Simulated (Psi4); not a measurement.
# CH6GeO (SMILES C[O][GeH3]): a chain of runs

We compute a geometry optimisation (singlet CH6GeO, CAM-B3LYP/def2-SVPD), then a single-point energy (doublet CH6GeO+, UCAM-B3LYP/def2-SVPD), then a structure relaxation (doublet CH6GeO+, UCAM-B3LYP/def2-SVPD), then a single-point energy (doublet CH6GeO−, UCAM-B3LYP/def2-SVPD), then a geometry optimisation (doublet CH6GeO−, UCAM-B3LYP/def2-SVPD) of CH6GeO. 

The calculation is run with Psi4 1.11.

## (1) The structure to begin with

The species is CH6GeO (9 atoms), meant as a singlet with charge 0. As SMILES, `C[O][GeH3]`. The coordinates come from a PBE0-D4/def2-TZVP relaxation. The run starts from this shape.

Bond lengths: C1–O2 1.406 Å, O2–Ge3 1.779 Å, C1–H4 1.093 Å, C1–H5 1.099 Å, C1–H6 1.099 Å, Ge3–H7 1.542 Å, Ge3–H8 1.531 Å, Ge3–H9 1.542 Å. Some angles: C1–O2–Ge3 117.8°, O2–C1–H4 108.1°, O2–C1–H5 112.2°, O2–C1–H6 112.2°, O2–Ge3–H7 108.9°, O2–Ge3–H8 104.9°, O2–Ge3–H9 108.9°, H4–C1–H5 108.0°, H4–C1–H6 108.0°, H5–C1–H6 108.1°.

## (2) A geometry optimisation at CAM-B3LYP/def2-SVPD (density fitting) (run 1)

File input.in:

```
memory 1600 mb

molecule {
  0 1
  C     -0.461600     0.939500    -0.879600
  O     -0.657300    -0.383600    -0.447300
  Ge     0.409500    -1.004400     0.834300
  H     -1.194400     1.152600    -1.661500
  H      0.540900     1.094500    -1.301500
  H     -0.607700     1.666800    -0.069200
  H      1.870200    -0.939000     0.345100
  H     -0.054100    -2.444000     1.070300
  H      0.242900    -0.128600     2.092200
  symmetry c1
}

set reference rks

energy_value = optimize('cam-b3lyp/def2-SVPD')
```

Command:

```console
psi4 -n 1 input.in input.out
```

input.out:

```text
[...]
  Running in c1 symmetry.
[...]
  Nuclear repulsion =  205.435326497741073
[...]
  Multiplicity = 1
[...]
  Nalpha       = 26
  Nbeta        = 26
[...]
    Number of basis functions: 129
[...]
   @DF-RKS iter   1: -2192.24859663953976   -2.21028e+00   1.90108e-02 DIIS/ADIIS
[...]
   @DF-RKS iter   6: -2193.66340233313485   -1.90994e-11   7.43479e-09 DIIS
[...]
  @DF-RKS Final Energy: -2193.66340233313485
   => Energetics <=
    Nuclear Repulsion Energy =            204.2783310864335533
    One-Electron Energy =               -3459.0195167183414924
    Two-Electron Energy =                1134.5659686282958774
    DFT Exchange-Correlation Energy =     -73.4881853295222527
    Empirical Dispersion Energy =           0.0000000000000000
    VV10 Nonlocal Energy =                  0.0000000000000000
    Total Energy =                      -2193.6634023331348544
[...]
 Multipole Moments:
 ------------------------------------------------------------------------------------
     Multipole            Electronic (a.u.)      Nuclear  (a.u.)        Total (a.u.)
 ------------------------------------------------------------------------------------
 L = 1.  Multiply by 2.5417464519 to convert [e a0] to [Debye]
 Dipole X            :          3.0375831           -2.6684433            0.3691398
 Dipole Y            :         -7.2796863            7.5025857            0.2228994
 Dipole Z            :          6.2089447           -5.9685782            0.2403665
 Magnitude           :                                                    0.4936845
[...]
  -Total Gradient:
     Atom            X                  Y                   Z
    ------   -----------------  -----------------  -----------------
       1        0.000021128978     0.000003143773     0.000017860211
       2       -0.000037967651    -0.000016248248    -0.000026949908
       3        0.000072069611    -0.000022872232     0.000077394949
       4        0.000004668312    -0.000028505649     0.000017429245
       5       -0.000012070833    -0.000010923817     0.000004935703
       6       -0.000002073923    -0.000016046828    -0.000005826331
       7       -0.000009107329    -0.000007059796    -0.000013370290
       8       -0.000000379010    -0.000005199199     0.000002105822
       9       -0.000016529213    -0.000003855425    -0.000005277422
[...]
```

The script printed:

```text
Optimizer: Optimization complete!
```

It took 67 s on 1 thread of AMD EPYC 7R43 (Zen 3), shared host; peak memory 1.1 GiB.

The path in brief:

```
step  energy from the first frame kept (eV)  largest force (eV/Å)
   0                                 0.0000                0.3663
   1                                -0.0065                0.0893
   2                                -0.0071                0.0545
   3                                -0.0073                0.0147
   4                                -0.0074                0.0056
```

After the run. Bond lengths: C1–O2 1.405 Å, O2–Ge3 1.787 Å, C1–H4 1.098 Å, C1–H5 1.104 Å, C1–H6 1.104 Å, Ge3–H7 1.538 Å, Ge3–H8 1.526 Å, Ge3–H9 1.538 Å. Some angles: C1–O2–Ge3 120.5°, O2–C1–H4 108.3°, O2–C1–H5 112.0°, O2–C1–H6 112.0°, O2–Ge3–H7 108.7°, O2–Ge3–H8 104.8°, O2–Ge3–H9 108.7°, H4–C1–H5 108.1°, H4–C1–H6 108.1°, H5–C1–H6 108.2°.

## (3) The doublet cation: a single-point energy at UCAM-B3LYP/def2-SVPD (density fitting) (run 2)

File calc.in:

```
memory 1600 MB

molecule mol {
  1 2
  C
  O 1 1.405458
  Ge 2 1.786639 1 120.49905
  H 1 1.098274 2 108.26248 3 179.99484
  H 1 1.104365 4 108.11246 2 121.51654
  H 1 1.104366 4 108.1125 5 116.96701
  H 3 1.537527 2 108.66859 1 -59.79706
  H 3 1.526413 7 112.24257 2 115.48954
  H 3 1.537526 8 112.2417 7 -124.4281
  symmetry c1
}

set basis def2-SVPD
set reference uks

e_tot, wfn = energy("cam-b3lyp", return_wfn=True)
```

Command:

```console
psi4 -n 1 calc.in calc.out
```

calc.out:

```text
[...]
  Running in c1 symmetry.
[...]
  Nuclear repulsion =  204.278343867932648
[...]
  Multiplicity = 2
[...]
  Nalpha       = 26
  Nbeta        = 25
[...]
    Number of basis functions: 129
[...]
   @DF-UKS iter   1: -2191.98855494003374   -1.96929e+00   1.87436e-02 ADIIS/DIIS
[...]
   @DF-UKS iter  11: -2193.29112305343870   -1.35491e-07   4.11859e-07 DIIS
[...]
   @S^2 Observed:                7.569081694E-01
[...]
    Orbital Energies [Eh]
    ---------------------
    Alpha Occupied:
       1A   -399.018456     2A    -50.076986     3A    -44.614379
       4A    -44.612777     5A    -44.612189     6A    -19.578664
       7A    -10.558551     8A     -6.535700     9A     -4.715644
      10A     -4.709004    11A     -4.707426    12A     -1.546918
      13A     -1.535869    14A     -1.534190    15A     -1.528951
      16A     -1.528921    17A     -1.403243    18A     -1.021178
      19A     -0.890196    20A     -0.831123    21A     -0.795988
      22A     -0.771022    23A     -0.685102    24A     -0.657509
      25A     -0.624079    26A     -0.614705
    Alpha Virtual:
[...]
  @DF-UKS Final Energy: -2193.29112305343870
   => Energetics <=
    Nuclear Repulsion Energy =            204.2783438679326480
    One-Electron Energy =               -3446.1453610447192659
    Two-Electron Energy =                1121.8518694153633533
    DFT Exchange-Correlation Energy =     -73.2759752920157013
    Empirical Dispersion Energy =           0.0000000000000000
    VV10 Nonlocal Energy =                  0.0000000000000000
    Total Energy =                      -2193.2911230534391507
[...]
 Multipole Moments:
 ------------------------------------------------------------------------------------
     Multipole            Electronic (a.u.)      Nuclear  (a.u.)        Total (a.u.)
 ------------------------------------------------------------------------------------
 L = 1.  Multiply by 2.5417464519 to convert [e a0] to [Debye]
 Dipole X            :          0.0000900           -0.0000091            0.0000809
 Dipole Y            :         -4.5989772            4.8914929            0.2925157
 Dipole Z            :          7.2879110           -8.6664073           -1.3784964
 Magnitude           :                                                    1.4091904
[...]
```

Run time: 22 s. Hardware: 1 thread of AMD EPYC 7R43 (Zen 3), shared host; peak memory 1.1 GiB.

## (4) The doublet cation: a structure relaxation at UCAM-B3LYP/def2-SVPD (density fitting) (run 3)

File job.py:

```python
import psi4

psi4.set_memory(1600000000)
psi4.set_num_threads(1)
psi4.core.set_output_file('run.log', False)

mol = psi4.geometry("""
1 2
C     -0.478231     0.958740    -0.903930
O     -0.644147    -0.359761    -0.446394
Ge     0.410594    -1.012899     0.839301
H     -1.224641     1.147763    -1.687095
H      0.523921     1.122742    -1.337999
H     -0.631187     1.698329    -0.098178
H      1.868807    -0.957678     0.354994
H     -0.073569    -2.444694     1.052577
H      0.243474    -0.148220     2.099613
symmetry c1
""")

options = {'reference': 'uks', 'geom_maxiter': 50}
psi4.set_options(options)

e_tot = psi4.optimize('cam-b3lyp/def2-SVPD', molecule=mol)
print(f'total energy {e_tot:.8f} hartree = {e_tot * 27.211386:.5f} eV')
print(mol.to_string(dtype='xyz', units='Angstrom'))
```

Command:

```console
python job.py
```

run.log:

```text
[...]
  Running in c1 symmetry.
[...]
  Nuclear repulsion =  204.278343420320965
[...]
  Multiplicity = 2
[...]
  Nalpha       = 26
  Nbeta        = 25
[...]
    Number of basis functions: 129
[...]
   @DF-UKS iter   1: -2191.98855544607022   -1.96930e+00   1.87436e-02 ADIIS/DIIS
[...]
   @DF-UKS iter   8: -2193.30669500538988   -7.27596e-12   8.68502e-09 DIIS
[...]
   @S^2 Observed:                7.554384244E-01
[...]
  @DF-UKS Final Energy: -2193.30669500538988
   => Energetics <=
    Nuclear Repulsion Energy =            194.4608928991181358
    One-Electron Energy =               -3426.8403050548513420
    Two-Electron Energy =                1112.3344985246462784
    DFT Exchange-Correlation Energy =     -73.2617813743029842
    Empirical Dispersion Energy =           0.0000000000000000
    VV10 Nonlocal Energy =                  0.0000000000000000
    Total Energy =                      -2193.3066950053898836
[...]
 Multipole Moments:
 ------------------------------------------------------------------------------------
     Multipole            Electronic (a.u.)      Nuclear  (a.u.)        Total (a.u.)
 ------------------------------------------------------------------------------------
 L = 1.  Multiply by 2.5417464519 to convert [e a0] to [Debye]
 Dipole X            :          3.4105973           -3.4693954           -0.0587981
 Dipole Y            :         -7.0241450            8.1725291            1.1483841
 Dipole Z            :          6.4375255           -7.0253041           -0.5877786
 Magnitude           :                                                    1.2914050
[...]
  -Total Gradient:
     Atom            X                  Y                   Z
    ------   -----------------  -----------------  -----------------
       1        0.000021777408     0.000144637947    -0.000032952816
       2        0.000000003350    -0.000070245780     0.000027626328
       3        0.000014711137    -0.000014819166     0.000021978834
       4       -0.000008921846    -0.000016344585    -0.000003700842
       5       -0.000028238977    -0.000043229456    -0.000018350059
       6       -0.000035796155    -0.000039121232    -0.000009968605
       7       -0.000004848245    -0.000011631321    -0.000004544885
       8       -0.000007680609    -0.000005239158    -0.000004637543
       9       -0.000009207403    -0.000009133111     0.000000604932
[...]
```

Standard output:

```text
Some dependencies such as QCElemental have not yet finished migration to pydantic v2. If issues are encountered please downgrade pydantic or upgrade QCElemental as appropriate
	Previous geometry is closer to target in internal coordinates, so using that one.

	Best geometry has RMS(Delta(q)) = 2.24e-03

	Previous geometry is closer to target in internal coordinates, so using that one.

	Best geometry has RMS(Delta(q)) = 8.80e-05

	Previous geometry is closer to target in internal coordinates, so using that one.

	Best geometry has RMS(Delta(q)) = 1.28e-06

Optimizer: Optimization complete!
total energy -2193.30669501 hartree = -59682.91509 eV
9
1 2 CGeH6O
C                    -0.734427152639     1.657812676398    -1.453748966130
O                    -0.801810973650     0.400126250784    -0.932456081777
Ge                    0.301952357829    -0.417595427731     0.475093044779
H                    -1.491850249922     1.808635800338    -2.229578942267
H                     0.303569521703     1.844436880604    -1.823109716009
H                    -0.814532207628     2.401412435920    -0.623455221798
H                     1.668596519853    -0.279322049894    -0.181547223761
H                    -0.343172108162    -1.787087488048     0.509616915938
H                     0.000038785475     0.551808194610     1.609608363225
```

Wall time 2.7 min (1 thread of AMD EPYC 7R43 (Zen 3), shared host); peak memory 1.1 GiB.

Steps, from the record of the run:

```
step  energy from the first frame kept (eV)  largest force (eV/Å)
   0                                 0.0000                3.5044
   1                                -0.3143                1.6556
   2                                -0.4110                0.3887
   3                                -0.4214                0.2453
   4                                -0.4236                0.0680
   5                                -0.4237                0.0229
   6                                -0.4237                0.0077
```

After the run. Bond lengths: C1–O2 1.363 Å, O2–Ge3 1.967 Å, C1–H4 1.095 Å, C1–H5 1.117 Å, C1–H6 1.117 Å, Ge3–H7 1.523 Å, Ge3–H8 1.514 Å, Ge3–H9 1.523 Å. Some angles: C1–O2–Ge3 129.0°, O2–C1–H4 111.3°, O2–C1–H5 109.1°, O2–C1–H6 109.0°, O2–Ge3–H7 99.1°, O2–Ge3–H8 98.8°, O2–Ge3–H9 99.0°, H4–C1–H5 112.7°, H4–C1–H6 112.7°, H5–C1–H6 101.6°.

(Part 1 of 2 ends here.)
